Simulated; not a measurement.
# ThP (rocksalt): response to moved atoms and strain

How does ThP (rocksalt) push back when it is distorted? Each run changes the relaxed cell in one way.

Computed with an electronic-structure code (DFT PBEsol, scalar-relativistic, plane waves, PAW, unless a step's input says otherwise).

### Step 1. The starting structure

The structure is cubic, space group Fm-3m (No. 225). The conventional cell has a = 5.801 Å, b = 5.801 Å, c = 5.801 Å, α = 90.00°, β = 90.00°, γ = 90.00°. Th (site symmetry m-3m) is surrounded by 6 P at 2.90 Å. Around P (site symmetry m-3m) lie 6 Th at 2.90 Å.

Coordinates:

```
CELL_PARAMETERS angstrom
0.00000 2.90051 2.90051
2.90051 0.00000 2.90051
2.90051 2.90051 0.00000
ATOMIC_POSITIONS crystal
Th 0.50000 0.50000 0.50000
P 0.00000 0.00000 0.00000
```

An earlier run at PBEsol left this cell at 24.402 Å³/atom and 0.00 GPa (10×10×10 mesh).

The changes: atom 2 (P) moved 0.12 Å along x; strain e5 = -0.02, atoms carried along.

### Step 2. Atom 2 (P) moved 0.12 Å along x

Input file input.yaml:

```yaml
crystal:
  lattice:
    - [0.0, 2.900506366, 2.900506366]
    - [2.900506366, 0.0, 2.900506366]
    - [2.900506366, 2.900506366, 0.0]
  atoms:
    - { symbol: Th, position: [0.5, 0.5, 0.5] }
    - { symbol: P, position: [-0.0206860432, 0.0206860432, 0.0206860432] }
basis:
  ecutwfc: 420
  ecutrho_ratio: 4
kpoints:
  mp_grid: { grid: [10, 10, 10] }
hamiltonian:
  xc: pbesol
scf:
  occupations: { method: gaussian, width: 0.05 }
output:
  forces: true
  stress: true
  eigenvalues: true
```

Command:

```bash
dft run input.yaml --threads 4 --pin off --max-ram 4096MiB --backend cpu --events-out ev --progress --plain --runs-dir out
```

The program printed, cut to the lines that bear on the results:

```text
Warning: RAYON_NUM_THREADS=4 ignored (pool sized by the plan → 4); use --threads N
[...]
Pseudopotentials: kind: paw
Pseudopotential: Th, paw, valence charge 12, recommended cutoff 420 eV (normal), Th.paw
Pseudopotential: P, paw, valence charge 5, recommended cutoff 420 eV (normal), P.paw
Functional definition: PBEsol
[...]
Crystal: 2 atoms, lattice volume = 48.804 Å³
Basis set: ecut = 420 eV, 941 PW (Γ), exchange–correlation on 60×60×60 points (8 copies of the dense FFT grid, shifted against one another)
Bands: 13, of which v1, the nominal top of the filled ones, is band 9 counted from 1 (8 counted from 0)
Symmetry: 8 space group operations
Space group: I4mm (ITA 107), of the structure as read, at distance tolerance 3.7e-5 Å
k-points: 102 of 1000 (time reversal used)
[...]
SCF iter   1: F=—  HF=-13799.236555 eV  |F-HF|=—  |Δ(HF+E_count)|=         —  Δρ=3.01e-3  dr2=6.13e-3  ethr=1.77e-3  ⟨swp⟩=5.9  Hψ=7255  notcnv=0
[...]
SCF iter   6: F=-13799.234386 eV  HF=-13799.234386 eV  |F-HF|=7.71e-10  |Δ(HF+E_count)|=   1.41e-8  Δρ=2.41e-6  dr2=2.25e-9  ethr=5.88e-10  ⟨swp⟩=7.2  Hψ=6516  notcnv=0
[...]
SCF converged after 6 iterations
Free energy (F): -13799.234386 eV
[...]
E sigma→0 (E₀):  -13799.233355 eV
Entropy (-TS):   -0.002062 eV (-1.031 meV/atom)
Fermi energy:    13.268605 eV
[...]
--- Forces (eV/Å), atoms counted from 1 ---
  atom   1  Th     1.01052602    -0.00000000     0.00000000
  atom   2  P     -1.01052944     0.00000000     0.00000000
[...]
--- Stress (GPa, compression-positive) ---
        1.629724       0.000000       0.000000
        0.000000      -0.026473       0.000000
        0.000000       0.000000      -0.026473
  P = ⅓ Tr σ = 0.5256 GPa (5.256 kbar)
--- Band table (eV; the first three rows and the last of 102) ---
  k-point 0: bands = ["-26.2410", "-3.9241", "-3.9024", "-3.9024", "2.1655", "11.5248", "11.5248", "11.5455", "13.3806", "13.4307", "13.4307", "14.5062", "14.5421"]
[...]
```

It took 1.7 s on 4 threads of an Arm CPU, shared host; peak memory 0.41 GiB.

In short: volume 24.402 Å³/atom, pressure 0.53 GPa, a metal on this mesh.

Forces on the atoms, as numbers:

| atom | x (eV/Å) | y (eV/Å) | z (eV/Å) |
| --- | --- | --- | --- |
| Th1 | 1.011 | 0.000 | 0.000 |
| P2 | -1.011 | 0.000 | 0.000 |

### Step 3. Strain e5 = -0.02, atoms carried along

Input file input.yaml:

```yaml
crystal:
  lattice:
    - [-0.0290050637, 2.900506366, 2.900506366]
    - [2.8715013023, 0.0, 2.8715013023]
    - [2.900506366, 2.900506366, -0.0290050637]
  atoms:
    - { symbol: Th, position: [0.5, 0.5, 0.5] }
    - { symbol: P, position: [0.0, 0.0, 0.0] }
basis:
  ecutwfc: 420
  ecutrho_ratio: 4
kpoints:
  mp_grid: { grid: [10, 10, 10] }
hamiltonian:
  xc: pbesol
scf:
  occupations: { method: gaussian, width: 0.05 }
output:
  forces: true
  stress: true
  eigenvalues: true
```

Command:

```bash
dft run input.yaml --threads 4 --pin off --max-ram 4096MiB --backend cpu --events-out ev --progress --plain --runs-dir out
```

The program printed, cut to the lines that bear on the results:

```text
Warning: RAYON_NUM_THREADS=4 ignored (pool sized by the plan → 4); use --threads N
[...]
Pseudopotentials: kind: paw
Pseudopotential: Th, paw, valence charge 12, recommended cutoff 420 eV (normal), Th.paw
Pseudopotential: P, paw, valence charge 5, recommended cutoff 420 eV (normal), P.paw
Functional definition: PBEsol
[...]
Crystal: 2 atoms, lattice volume = 48.799 Å³
Basis set: ecut = 420 eV, 941 PW (Γ), exchange–correlation on 60×60×60 points (8 copies of the dense FFT grid, shifted against one another)
Bands: 13, of which v1, the nominal top of the filled ones, is band 9 counted from 1 (8 counted from 0)
Symmetry: 8 space group operations
Space group: Immm (ITA 71), of the structure as read, at distance tolerance 3.7e-5 Å
k-points: 171 of 1000
[...]
SCF iter   1: F=—  HF=-13799.294926 eV  |F-HF|=—  |Δ(HF+E_count)|=         —  Δρ=2.87e-3  dr2=5.73e-3  ethr=1.77e-3  ⟨swp⟩=5.8  Hψ=12177  notcnv=0
[...]
SCF iter   6: F=-13799.292843 eV  HF=-13799.292843 eV  |F-HF|=6.11e-10  |Δ(HF+E_count)|=   1.29e-8  Δρ=2.42e-6  dr2=2.40e-9  ethr=5.88e-10  ⟨swp⟩=6.9  Hψ=10715  notcnv=0
[...]
SCF converged after 6 iterations
Free energy (F): -13799.292843 eV
[...]
E sigma→0 (E₀):  -13799.291819 eV
Entropy (-TS):   -0.002048 eV (-1.024 meV/atom)
Fermi energy:    13.273615 eV
[...]
--- Forces (eV/Å), atoms counted from 1 ---
  atom   1  Th     0.00000000     0.00000000     0.00000000
  atom   2  P     -0.00000000    -0.00000000    -0.00000000
[...]
--- Stress (GPa, compression-positive) ---
        0.011538      -0.000000       0.557082
       -0.000000      -0.046585      -0.000000
        0.557082      -0.000000       0.011538
  P = ⅓ Tr σ = -0.0078 GPa (-0.078 kbar)
--- Band table (eV; the first three rows and the last of 171) ---
  k-point 0: bands = ["-26.2446", "-3.9240", "-3.9055", "-3.8864", "2.1625", "11.5636", "11.5980", "11.6373", "13.2644", "13.3693", "13.4937", "14.5063", "14.5418"]
[...]
```

Wall time 1.7 s (4 threads of an Arm CPU, shared host); peak memory 0.42 GiB.

Read off: volume 24.399 Å³/atom, pressure -0.01 GPa, metallic.

### Step 4. The distortions side by side

| change | change of free energy (meV/atom) | largest force (eV/Å) | largest change of stress (GPa) |
| --- | --- | --- | --- |
| atom 2 (P) moved 0.12 Å along x | 30.08 | 1.011 | 1.63 |
| strain e5 = -0.02, atoms carried along | 0.85 | 0.000 | 0.56 |

Moving atom 2 by 0.12 Å meets a restoring force of 1.011 eV/Å along the move, a force constant of about 8.4 eV/Å². The strain e5 = -0.02 changes that stress component by +0.56 GPa (compression positive), a ratio of 28 GPa; that is a secant over a finite strain with the atoms carried along, not the elastic constant. No change lowers the energy by more than 0.5 meV/atom; other distortions weren't tried. Spin–orbit coupling is left out, though the cell holds Th; in elements this heavy it can shift levels and gaps by tenths of an eV.
